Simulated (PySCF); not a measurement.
# CH₇NOSi: core binding energies at several levels of theory, part 3 of 3

PySCF 2.14.0. Atoms count from 0. The steps go on from the part before.

### Step 10. Core-electron binding energies: SCAN, non-relativistic

Job settings and geometry (Å):

```
{"job": {"kind": "xps", "x2c": false}, "charge": 0, "multiplicity": 1}
N     -1.095394     0.875893    -0.023947
C     -0.688090    -0.529864    -0.083663
Si     1.212595    -0.523494    -0.024972
O      1.591998     0.858076    -0.870171
H     -1.053200     1.225628     0.931922
H     -2.056130     1.003412    -0.335072
H     -1.164915    -1.192801     0.664628
H     -0.968395    -0.926513    -1.074139
H      1.802674    -1.732902    -0.668756
H      1.690940    -0.463407     1.394161
H      0.766162     1.380235    -0.886206
```

With the program's defaults for keys left out, this is: delta-SCF UKS SCAN, pcX-2 on the ionised atom, pcseg-1 elsewhere, non-relativistic.

Log:

```text
ground state, core basis on atom 0 (N), 126 functions
  cycle   1  E = -461.60352069  |g| = 7.58e-01
  cycle   2  E = -461.31512474  |g| = 1.41e+00
  cycle   3  E = -461.71529950  |g| = 1.43e-01
  cycle   4  E = -461.71915921  |g| = 7.18e-02
  cycle   5  E = -461.72031943  |g| = 1.55e-02
  cycle   6  E = -461.72036698  |g| = 6.27e-03
  cycle   7  E = -461.72037683  |g| = 1.19e-03
  cycle   8  E = -461.72037817  |g| = 1.85e-04
  E(ground) = -461.76011403 Eh
hole in N 1s of atom 0
  cycle   1  E = -446.13428957  |g| = 1.85e+00
  cycle   2  E = -445.46541152  |g| = 2.07e+00
  cycle   3  E = -446.77145772  |g| = 3.88e-01
  cycle   4  E = -446.81357362  |g| = 1.61e-01
  cycle   5  E = -446.82127434  |g| = 7.93e-02
  cycle   6  E = -446.82369802  |g| = 1.12e-02
  cycle   7  E = -446.82375424  |g| = 4.50e-03
  cycle   8  E = -446.82376475  |g| = 1.80e-03
  cycle   9  E = -446.82376883  |g| = 4.75e-04
  E(ion) = -446.86287715 Eh   <S^2> = 0.7651   hole on atom = 1.000   binding energy = 405.374 eV
ground state, core basis on atom 1 (C), 126 functions
  cycle   1  E = -461.71032167  |g| = 4.21e-02
  cycle   2  E = -461.71023256  |g| = 2.88e-02
  cycle   3  E = -461.71033704  |g| = 1.84e-02
  cycle   4  E = -461.71040809  |g| = 1.96e-03
  cycle   5  E = -461.71040901  |g| = 6.45e-04
  cycle   6  E = -461.71041112  |g| = 1.16e-04
  E(ground) = -461.75122751 Eh
hole in C 1s of atom 1
  cycle   1  E = -450.44768466  |g| = 1.51e+00
  cycle   2  E = -449.64742156  |g| = 1.92e+00
  cycle   3  E = -450.95568256  |g| = 3.81e-01
  cycle   4  E = -450.98820810  |g| = 2.57e-01
  cycle   5  E = -451.01236411  |g| = 6.55e-02
  cycle   6  E = -451.01381230  |g| = 2.24e-02
  cycle   7  E = -451.01401752  |g| = 8.24e-03
  cycle   8  E = -451.01405664  |g| = 2.38e-03
  cycle   9  E = -451.01406227  |g| = 1.16e-03
  cycle  10  E = -451.01406334  |g| = 3.22e-04
  E(ion) = -451.05402725 Eh   <S^2> = 0.7716   hole on atom = 1.000   binding energy = 291.086 eV
ground state, core basis on atom 2 (Si), 137 functions
  cycle   1  E = -461.75324357  |g| = 3.48e-02
  cycle   2  E = -461.75328048  |g| = 2.61e-02
  cycle   3  E = -461.75341791  |g| = 6.98e-03
  cycle   4  E = -461.75342664  |g| = 3.09e-03
  cycle   5  E = -461.75342934  |g| = 5.38e-04
  cycle   6  E = -461.75342962  |g| = 1.54e-04
  E(ground) = -461.75345836 Eh
hole in Si 1s of atom 2
  cycle   1  E = -392.99280219  |g| = 4.32e+00
  cycle   2  E = -393.08612119  |g| = 2.14e+00
  cycle   3  E = -393.65580545  |g| = 8.68e-01
  cycle   4  E = -393.96815159  |g| = 4.11e-01
  cycle   5  E = -394.02401431  |g| = 1.51e-01
  cycle   6  E = -394.03361727  |g| = 4.40e-02
  cycle   7  E = -394.03425251  |g| = 2.12e-02
  cycle   8  E = -394.03445819  |g| = 3.78e-03
  cycle   9  E = -394.03446352  |g| = 1.46e-03
  cycle  10  E = -394.03446468  |g| = 4.25e-04
  E(ion) = -394.04153940 Eh   <S^2> = 0.7522   hole on atom = 1.000   binding energy = 1842.535 eV
hole in Si 2p of atom 2
  cycle   1  E = -457.48517164  |g| = 1.23e+00
  cycle   2  E = -457.37790864  |g| = 1.10e+00
  cycle   3  E = -457.74179884  |g| = 3.55e-01
  cycle   4  E = -457.79113273  |g| = 1.43e-01
  cycle   5  E = -457.79793188  |g| = 4.57e-02
  cycle   6  E = -457.79879249  |g| = 1.94e-02
  cycle   7  E = -457.79895629  |g| = 4.71e-03
  cycle   8  E = -457.79896584  |g| = 1.22e-03
  cycle   9  E = -457.79896704  |g| = 3.73e-04
  E(ion) = -457.81019794 Eh   <S^2> = 0.7518   hole on atom = 1.002   binding energy = 107.302 eV
  2p3/2 = 107.067 eV   2p1/2 = 107.684 eV
ground state, core basis on atom 3 (O), 126 functions
  cycle   1  E = -461.73883203  |g| = 6.27e-02
  cycle   2  E = -461.73830152  |g| = 6.82e-02
  cycle   3  E = -461.73901501  |g| = 2.78e-02
  cycle   4  E = -461.73914144  |g| = 4.51e-03
  cycle   5  E = -461.73914660  |g| = 5.34e-04
  cycle   6  E = -461.73914846  |g| = 2.31e-04
  E(ground) = -461.77754343 Eh
hole in O 1s of atom 3
  cycle   1  E = -441.17460017  |g| = 2.21e+00
  cycle   2  E = -440.49403476  |g| = 2.29e+00
  cycle   3  E = -441.87153049  |g| = 5.42e-01
  cycle   4  E = -441.91670378  |g| = 3.88e-01
  cycle   5  E = -441.98735849  |g| = 6.42e-02
  cycle   6  E = -441.98897816  |g| = 1.44e-02
  cycle   7  E = -441.98906432  |g| = 7.28e-03
  cycle   8  E = -441.98909203  |g| = 1.37e-03
  cycle   9  E = -441.98909264  |g| = 4.53e-04
  E(ion) = -442.02818664 Eh   <S^2> = 0.7617   hole on atom = 1.000   binding energy = 537.407 eV
```

Run time: 19 s. Hardware: 1 thread of Arm Neoverse V2, shared host; peak memory 0.52 GiB.

Binding energies by hole, beside the orbital energy of the ground state; the difference holds orbital relaxation and, for a density functional, its self-interaction error:

| hole | stands for | environment | ΔSCF (eV; 2p as the shell's mean) | −ε (eV) | ⟨S²⟩ |
| --- | --- | --- | --- | --- | --- |
| N1s on N0 | N0 | amine nitrogen | 405.37 | 386.0 | 0.765 |
| C1s on C1 | C1 | sp3 CH2 bonded to N and Si | 291.09 | 274.2 | 0.772 |
| Si1s on Si2 | Si2 | silicon bonded to C, O, 2 H | 1842.54 | 1789.3 | 0.752 |
| Si2p on Si2 | Si2 | silicon bonded to C, O, 2 H | 107.27 | 96.2 | 0.752 |
| O1s on O3 | O3 | oxygen bonded to Si, H | 537.41 | 515.6 | 0.762 |

With the spin-orbit splitting: Si2 2p3/2 107.07, 2p1/2 107.68 eV. The table gives each 2p level as the mean over the whole 2p shell (two parts 2p3/2, one part 2p1/2), which differs a little from the single hole in the log.

### Step 11. Outcome

The summary covers parts 1 to 3.

| quantity | value |
| --- | --- |
| point group | C1 |
| rotational constants (main isotopes) | 9.29, 4.40, 3.31 GHz |
| N1s binding energies, SCAN/pcX-2 | N0 405.58 eV |
| C1s binding energies, SCAN/pcX-2 | C1 291.19 eV |
| Si1s binding energies, SCAN/pcX-2 | Si2 1846.88 eV |
| Si2p binding energies, SCAN/pcX-2 | Si2 107.23 eV |
| O1s binding energies, SCAN/pcX-2 | O3 537.79 eV |
| N1s binding energies, B3LYP/pcX-2 | N0 405.56 eV |
| C1s binding energies, B3LYP/pcX-2 | C1 291.23 eV |
| Si1s binding energies, B3LYP/pcX-2 | Si2 1845.58 eV |
| Si2p binding energies, B3LYP/pcX-2 | Si2 107.24 eV |
| O1s binding energies, B3LYP/pcX-2 | O3 537.58 eV |
| N1s binding energies, PBE0/pcX-2 | N0 405.09 eV |
| C1s binding energies, PBE0/pcX-2 | C1 290.72 eV |
| Si1s binding energies, PBE0/pcX-2 | Si2 1844.71 eV |
| Si2p binding energies, PBE0/pcX-2 | Si2 106.88 eV |
| O1s binding energies, PBE0/pcX-2 | O3 537.06 eV |
| N1s binding energies, PBE/pcX-2 | N0 404.76 eV |
| C1s binding energies, PBE/pcX-2 | C1 290.33 eV |
| Si1s binding energies, PBE/pcX-2 | Si2 1843.51 eV |
| Si2p binding energies, PBE/pcX-2 | Si2 106.51 eV |
| O1s binding energies, PBE/pcX-2 | O3 536.76 eV |
| N1s binding energies, HF/pcX-2 | N0 405.22 eV |
| C1s binding energies, HF/pcX-2 | C1 291.01 eV |
| Si1s binding energies, HF/pcX-2 | Si2 1847.90 eV |
| Si2p binding energies, HF/pcX-2 | Si2 106.76 eV |
| O1s binding energies, HF/pcX-2 | O3 537.19 eV |
| N1s binding energies, SCAN/pcX-1 | N0 405.57 eV |
| C1s binding energies, SCAN/pcX-1 | C1 291.20 eV |
| Si1s binding energies, SCAN/pcX-1 | Si2 1847.01 eV |
| Si2p binding energies, SCAN/pcX-1 | Si2 107.47 eV |
| O1s binding energies, SCAN/pcX-1 | O3 537.90 eV |
| N1s binding energies, SCAN/def2-TZVP | N0 406.10 eV |
| C1s binding energies, SCAN/def2-TZVP | C1 291.60 eV |
| Si1s binding energies, SCAN/def2-TZVP | Si2 1850.73 eV |
| Si2p binding energies, SCAN/def2-TZVP | Si2 107.48 eV |
| O1s binding energies, SCAN/def2-TZVP | O3 538.46 eV |
| N1s binding energies, SCAN/pcX-2, non-relativistic | N0 405.37 eV |
| C1s binding energies, SCAN/pcX-2, non-relativistic | C1 291.09 eV |
| Si1s binding energies, SCAN/pcX-2, non-relativistic | Si2 1842.54 eV |
| Si2p binding energies, SCAN/pcX-2, non-relativistic | Si2 107.27 eV |
| O1s binding energies, SCAN/pcX-2, non-relativistic | O3 537.41 eV |

Single values in the summary come from the first run of each kind that ended normally (SCAN/pcX-2), which need not be the best level. The optimisation took 8 steps and gained 0.141 eV; among the close pairs (by a distance rule), Si2–H8 changed most, from 1.448 to 1.492 Å. No frequency check was run at this level, so the end point may be a saddle.
